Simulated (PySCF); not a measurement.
# C8H16 (trans-1,4-Dimethylcyclohexane): levels of theory compared

We compute a comparison of 4 runs (BLYP/def2-SVP, PBE/def2-SVP, SVWN5/def2-SVP, revPBE/def2-SVP) of C8H16 (trans-1,4-Dimethylcyclohexane). The job is set up through a Python script.

The results are computed with PySCF 2.14.0.

## (1) The system as given

The species is C8H16 (24 atoms), meant as a singlet with charge 0. As SMILES, `C[C@H]1CC[C@H](C)CC1`. The shape is that of a PBE0-D4/def2-TZVP optimisation. This is one conformer, not always the lowest.

Some bond lengths: C1–C2 1.518 Å, C2–C3 1.524 Å, C3–C4 1.521 Å, C4–C5 1.524 Å, C5–C6 1.518 Å, C5–C7 1.524 Å, C2–C8 1.524 Å, C7–C8 1.521 Å, C1–H9 1.093 Å, C1–H10 1.093 Å, C1–H11 1.095 Å, C2–H12 1.100 Å, C3–H13 1.099 Å, C3–H14 1.095 Å, C4–H15 1.099 Å, C4–H16 1.095 Å. Some angles: C1–C2–C3 111.6°, C1–C2–C8 111.6°, C3–C2–C8 110.0°, C2–C3–C4 112.2°, C3–C4–C5 112.2°, C4–C5–C6 111.6°, C4–C5–C7 110.0°, C6–C5–C7 111.6°, C5–C7–C8 112.2°, C2–C8–C7 112.2°.

## (2) A single-point energy at BLYP/def2-SVP (run 1)

File job.py:

```python
# trans-1,4-Dimethylcyclohexane
from pyscf import gto, dft

mol = gto.M(
    atom='''
C      4.369330     1.895943    -2.793242
C      1.790591     0.967974    -1.943489
C      1.902879    -1.745143    -0.982147
C     -0.659042    -2.681578    -0.076742
C     -1.790553    -0.967974     1.943375
C     -4.369141    -1.895943     2.793582
C     -1.903030     1.745086     0.981958
C      0.658853     2.681597     0.076515
H      4.272028     3.824636    -3.527665
H      5.153453     0.689882    -4.276261
H      5.703571     1.893562    -1.212240
H      0.512324     1.000648    -3.582240
H      3.262480    -1.837022     0.584039
H      2.638020    -2.987374    -2.465015
H     -1.969529    -2.764499    -1.684748
H     -0.502100    -4.614012     0.646778
H     -0.512040    -1.000553     3.581938
H     -4.271839    -3.824938     3.527249
H     -5.703893    -1.892769     1.213034
H     -5.152584    -0.690317     4.277319
H     -3.262669     1.836833    -0.584209
H     -2.638171     2.987355     2.464789
H      1.969284     2.764669     1.684540
H      0.501836     4.613993    -0.647118
''',
    max_memory=1860,
    basis='def2-svp',
    unit='bohr',
    charge=0,
    spin=0,
    verbose=3,
)

mf = dft.RKS(mol, xc='blyp')
mf.grids.level = 5
mf.conv_tol = 1e-10
mf.kernel()
if not mf.converged:
    mf = mf.newton().run(mf.mo_coeff, mf.mo_occ)

etot = mf.e_tot
print(f'total energy: {etot:.8f} hartree')
```

On the command line:

```console
$ OMP_NUM_THREADS=1 python job.py
```

The program printed:

```text
converged SCF energy = -314.054007248861
total energy: -314.05400725 hartree
```

Run time: 2 min. Hardware: 1 thread of Intel Xeon at 2.70GHz, shared host; peak memory 1.8 GiB.

## (3) The energy at PBE/def2-SVP (run 2)

File run.py:

```python
from pyscf import gto, dft

mol = gto.Mole()
mol.atom = [
    ('C', (2.312150, 1.003290, -1.478120)),
    ('C', (0.947540, 0.512230, -1.028450)),
    ('C', (1.006960, -0.923490, -0.519730)),
    ('C', (-0.348750, -1.419030, -0.040610)),
    ('C', (-0.947520, -0.512230, 1.028390)),
    ('C', (-2.312050, -1.003290, 1.478300)),
    ('C', (-1.007040, 0.923460, 0.519630)),
    ('C', (0.348650, 1.419040, 0.040490)),
    ('H', (2.260660, 2.023910, -1.866760)),
    ('H', (2.727090, 0.365070, -2.262900)),
    ('H', (3.018200, 1.002030, -0.641490)),
    ('H', (0.271110, 0.529520, -1.895640)),
    ('H', (1.726430, -0.972110, 0.309060)),
    ('H', (1.395980, -1.580850, -1.304430)),
    ('H', (-1.042230, -1.462910, -0.891530)),
    ('H', (-0.265700, -2.441630, 0.342260)),
    ('H', (-0.270960, -0.529470, 1.895480)),
    ('H', (-2.260560, -2.024070, 1.866540)),
    ('H', (-3.018370, -1.001610, 0.641910)),
    ('H', (-2.726630, -0.365300, 2.263460)),
    ('H', (-1.726530, 0.972010, -0.309150)),
    ('H', (-1.396060, 1.580840, 1.304310)),
    ('H', (1.042100, 1.463000, 0.891420)),
    ('H', (0.265560, 2.441620, -0.342440)),
]
mol.basis = 'def2-svp'
mol.max_memory = 1860
mol.verbose = 3
mol.build()

myscf = dft.RKS(mol, xc='pbe')
myscf.grids.level = 5
myscf.conv_tol = 1e-10
myscf.kernel()
if not myscf.converged:
    myscf = myscf.newton().run(myscf.mo_coeff, myscf.mo_occ)

etot = myscf.e_tot
print('Final energy', etot)
```

On the command line:

```console
$ OMP_NUM_THREADS=1 python run.py
```

The program printed:

```text
converged SCF energy = -313.826276608509
Final energy -313.8262766085088
```

It took 2 min on 1 thread of Intel Xeon at 2.70GHz, shared host; peak memory 1.8 GiB.

Run 3 isn't shown in full; the table further down has it.

## (4) The energy at revPBE/def2-SVP (run 4)

File geometry.xyz:

```xyz
24

C      2.312150     1.003290    -1.478120
C      0.947540     0.512230    -1.028450
C      1.006960    -0.923490    -0.519730
C     -0.348750    -1.419030    -0.040610
C     -0.947520    -0.512230     1.028390
C     -2.312050    -1.003290     1.478300
C     -1.007040     0.923460     0.519630
C      0.348650     1.419040     0.040490
H      2.260660     2.023910    -1.866760
H      2.727090     0.365070    -2.262900
H      3.018200     1.002030    -0.641490
H      0.271110     0.529520    -1.895640
H      1.726430    -0.972110     0.309060
H      1.395980    -1.580850    -1.304430
H     -1.042230    -1.462910    -0.891530
H     -0.265700    -2.441630     0.342260
H     -0.270960    -0.529470     1.895480
H     -2.260560    -2.024070     1.866540
H     -3.018370    -1.001610     0.641910
H     -2.726630    -0.365300     2.263460
H     -1.726530     0.972010    -0.309150
H     -1.396060     1.580840     1.304310
H      1.042100     1.463000     0.891420
H      0.265560     2.441620    -0.342440
```

File input.py:

```python
# trans-1,4-Dimethylcyclohexane
from pyscf import gto, dft

mol = gto.Mole()
mol.atom = 'geometry.xyz'
mol.verbose = 3
mol.max_memory = 1860
mol.basis = 'def2-svp'
mol.build()

ks = dft.RKS(mol, xc='revpbe')
ks.conv_tol = 1e-10
ks.grids.level = 5
ks.kernel()
if not ks.converged:
    ks = ks.newton().run(ks.mo_coeff, ks.mo_occ)

e_tot = ks.e_tot
print('E = %.10f Eh' % e_tot)
```

On the command line:

```console
$ OMP_NUM_THREADS=1 python input.py
```

The program printed:

```text
converged SCF energy = -314.172747028576
E = -314.1727470286 Eh
```

Wall time 2.1 min (1 thread of Intel Xeon at 2.70GHz, shared host); peak memory 1.8 GiB.

## (5) Overview of the runs

```
run            level  energy (Eh)  dipole moment (D)  HOMO energy (eV)  LUMO energy (eV)  wall time
  1    BLYP/def2-SVP  -314.054007               0.00             -6.70              1.00      2 min
  2     PBE/def2-SVP  -313.826277               0.00             -6.79              0.99      2 min
  3   SVWN5/def2-SVP  -311.310865               0.00             -6.85              0.79       76 s
  4  revPBE/def2-SVP  -314.172747               0.00             -6.76              1.11    2.1 min
```

## (6) Summary of results

| quantity | value |
| --- | --- |
| run 4: total energy | -314.17275 Eh |
| run 4: dipole moment | 0.00 D |
| run 4: HOMO energy | -6.76 eV |
| run 4: LUMO energy | 1.11 eV |
| run 4: HOMO–LUMO gap | 7.87 eV |

**Reading.** The HOMO–LUMO gap runs from 7.64 eV (SVWN5/def2-SVP) to 7.87 eV (revPBE/def2-SVP). Totals of different functionals can't be ranked against each other. All runs together took 7.3 min, the longest 2.1 min.
